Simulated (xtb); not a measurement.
**GFN1-xTB run of C2H8GeOSi (SMILES C[C](=O)[GeH2][SiH3])**

What is the vertical ionisation energy of C2H8GeOSi at GFN1-xTB? 

The calculation is run with xtb 6.7.1.

17 further runs of the same task are left out: 17 set aside as unsound or not needed.

## (1) The structure to begin with

C2H8GeOSi: 13 atoms, total charge 0, spin state singlet. SMILES: `C[C](=O)[GeH2][SiH3]`. Geometry: a GFN2-xTB relaxation, a rough one for these elements and not checked as a minimum. This is one conformer, not always the lowest.

Bond lengths: C1–C2 1.503 Å, C2–O3 1.208 Å, C2–Ge4 2.010 Å, Ge4–Si5 2.346 Å, C1–H6 1.089 Å, C1–H7 1.087 Å, C1–H8 1.090 Å, Ge4–H9 1.510 Å, Ge4–H10 1.521 Å, Si5–H11 1.464 Å, Si5–H12 1.465 Å, Si5–H13 1.461 Å. Some angles: C1–C2–O3 122.1°, C1–C2–Ge4 119.8°, O3–C2–Ge4 118.1°, C2–Ge4–Si5 115.2°, C2–C1–H6 109.2°, C2–C1–H7 111.0°, C2–C1–H8 109.3°, C2–Ge4–H9 103.7°, C2–Ge4–H10 106.5°, Si5–Ge4–H9 112.3°.

## (2) Energy and gradient at GFN1-xTB

File mol.xyz:

```xyz
13
C2H8GeOSi
C      1.449810     1.756780     0.532210
C      0.247520     0.926770     0.884380
O     -0.666550     1.367270     1.540710
Ge     0.114630    -0.968220     0.228900
Si    -1.690910    -1.403390    -1.204480
H      1.934580     2.092720     1.448260
H      2.153500     1.187290    -0.070370
H      1.127290     2.644610    -0.011010
H      0.047840    -1.781680     1.499020
H      1.489870    -1.337880    -0.304320
H     -1.710130    -2.818450    -1.578470
H     -1.550050    -0.602370    -2.422840
H     -2.947390    -1.063460    -0.541980
```

Launch:

```console
$ xtb mol.xyz --chrg 0 --gfn1 --grad > xtb.out
```

Output, cut to the lines that bear on the results:

```text
* xtb version 6.7.1
[...]
[WARNING] Please study the warnings concerning your input carefully
-1- prog_main_parseArguments: The use of '--gfn1' is discouraged, please use '--gfn 1' next time
########################################################################
[...]
          :  # basis functions                  48          :
[...]
          :  # electrons                        30          :
[...]
          :  Hamiltonian                  GFN1-xTB          :
[...]
          :  net charge                          0          :
          :  unpaired electrons                  0          :
[...]
   *** convergence criteria satisfied after 11 iterations ***
[...]
         ::                     SUMMARY                     ::
         :::::::::::::::::::::::::::::::::::::::::::::::::::::
         :: total energy             -16.740580190572 Eh    ::
         :: gradient norm              0.015710092703 Eh/a0 ::
         :: HOMO-LUMO gap              3.188288148762 eV    ::
         ::.................................................::
         :: SCC energy               -16.894526468059 Eh    ::
         :: -> electrostatic           0.061249389933 Eh    ::
         :: repulsion energy           0.158582214693 Eh    ::
         :: dispersion energy         -0.004635937206 Eh    ::
         :: halogen bond corr.         0.000000000000 Eh    ::
         :: add. restraining           0.000000000000 Eh    ::
         :: total charge              -0.000000000000 e     ::
         :::::::::::::::::::::::::::::::::::::::::::::::::::::
[...]
        15        2.0000           -0.4157404             -11.3129 (HOMO)
        16                         -0.2985729              -8.1246 (LUMO)
[...]
     #   Z sym  total        # sym  WBO       # sym  WBO       # sym  WBO
 ---------------------------------------------------------------------------
     1   6 C    3.996 --     2 C    1.006     7 H    0.973     8 H    0.955
                             6 H    0.953
     2   6 C    3.759 --     3 O    1.796     1 C    1.006     4 Ge   0.820
     3   8 O    2.111 --     2 C    1.796     4 Ge   0.189
     4  32 Ge   4.127 --     5 Si   1.016    10 H    0.897     9 H    0.893
                             2 C    0.820     3 O    0.189
     5  14 Si   3.868 --     4 Ge   1.016    11 H    0.883    12 H    0.879
                            13 H    0.876
     6   1 H    1.000 --     1 C    0.953
     7   1 H    1.008 --     1 C    0.973
     8   1 H    1.001 --     1 C    0.955
     9   1 H    0.995 --     4 Ge   0.893
    10   1 H    0.994 --     4 Ge   0.897
[...]
          | TOTAL ENERGY              -16.740580190572 Eh   |
          | GRADIENT NORM               0.015710092703 Eh/α |
          | HOMO-LUMO GAP               3.188288148762 eV   |
           -------------------------------------------------
[...]
```

Standard error:

```text
normal termination of xtb
```

Wall time 0.085 s (1 thread of AMD EPYC 7R13 (Zen 3), shared host).

## (3) The doublet cation at the same level

File start.xyz:

```xyz
13

C      1.44981000     1.75678000     0.53221000
C      0.24752000     0.92677000     0.88438000
O     -0.66655000     1.36727000     1.54071000
Ge     0.11463000    -0.96822000     0.22890000
Si    -1.69091000    -1.40339000    -1.20448000
H      1.93458000     2.09272000     1.44826000
H      2.15350000     1.18729000    -0.07037000
H      1.12729000     2.64461000    -0.01101000
H      0.04784000    -1.78168000     1.49902000
H      1.48987000    -1.33788000    -0.30432000
H     -1.71013000    -2.81845000    -1.57847000
H     -1.55005000    -0.60237000    -2.42284000
H     -2.94739000    -1.06346000    -0.54198000
```

Launch:

```console
$ xtb --chrg 1 -u 1 --gfn 1 --grad -- start.xyz > start.out 2> xtb.err
```

Output, cut to the lines that bear on the results:

```text
* xtb version 6.7.1
[...]
          :  # basis functions                  48          :
[...]
          :  # electrons                        29          :
[...]
          :  Hamiltonian                  GFN1-xTB          :
[...]
          :  net charge                          1          :
          :  unpaired electrons                  1          :
[...]
   *** convergence criteria satisfied after 13 iterations ***
[...]
         ::                     SUMMARY                     ::
         :::::::::::::::::::::::::::::::::::::::::::::::::::::
         :: total energy             -16.234829007969 Eh    ::
         :: gradient norm              0.081412314436 Eh/a0 ::
         :: HOMO-LUMO gap              2.808417749644 eV    ::
         ::.................................................::
         :: SCC energy               -16.388775285456 Eh    ::
         :: -> electrostatic           0.141976221611 Eh    ::
         :: repulsion energy           0.158582214693 Eh    ::
         :: dispersion energy         -0.004635937206 Eh    ::
         :: halogen bond corr.         0.000000000000 Eh    ::
         :: add. restraining           0.000000000000 Eh    ::
         :: total charge               1.000000000000 e     ::
         :::::::::::::::::::::::::::::::::::::::::::::::::::::
[...]
        15        1.0000           -0.5938865             -16.1605 (HOMO)
        16                         -0.4906791             -13.3521 (LUMO)
[...]
          | TOTAL ENERGY              -16.234829007969 Eh   |
          | GRADIENT NORM               0.081412314436 Eh/α |
          | HOMO-LUMO GAP               2.808417749644 eV   |
           -------------------------------------------------
[...]
```

Standard error:

```text
normal termination of xtb
```

It took 0.081 s on 1 thread of AMD EPYC 7R13 (Zen 3), shared host.

## (4) What came out

At GFN1-xTB:

| quantity | value |
| --- | --- |
| singlet C2H8GeOSi: total energy | -16.74058 Eh |
| singlet C2H8GeOSi: dipole moment | 3.02 D |
| singlet C2H8GeOSi: HOMO energy | -11.31 eV |
| singlet C2H8GeOSi: LUMO energy | -8.12 eV |
| singlet C2H8GeOSi: HOMO–LUMO gap | 3.19 eV |
| singlet C2H8GeOSi: dispersion energy | -12.17 kJ/mol |
| singlet C2H8GeOSi: largest force on an atom | 0.367 eV/Å |
| doublet cation: total energy | -16.23483 Eh |
| doublet cation: HOMO energy (partly filled) | -16.16 eV |
| doublet cation: LUMO energy | -13.35 eV |
| doublet cation: dispersion energy | -12.17 kJ/mol |
| doublet cation: largest force on an atom | 3.147 eV/Å |
| vertical ionisation energy (to the doublet cation) | 13.762 eV |

In words: The vertical ionisation energy comes to 13.76 eV (317 kcal/mol). The largest force (singlet C2H8GeOSi) is 0.37 eV/Å: the shape isn't a stationary point for this species at this level. No empirical shift is applied, and without it xTB methods put this difference several eV too high. Mulliken charges (singlet C2H8GeOSi) run from -0.45 on O3 to +0.34 on C2.
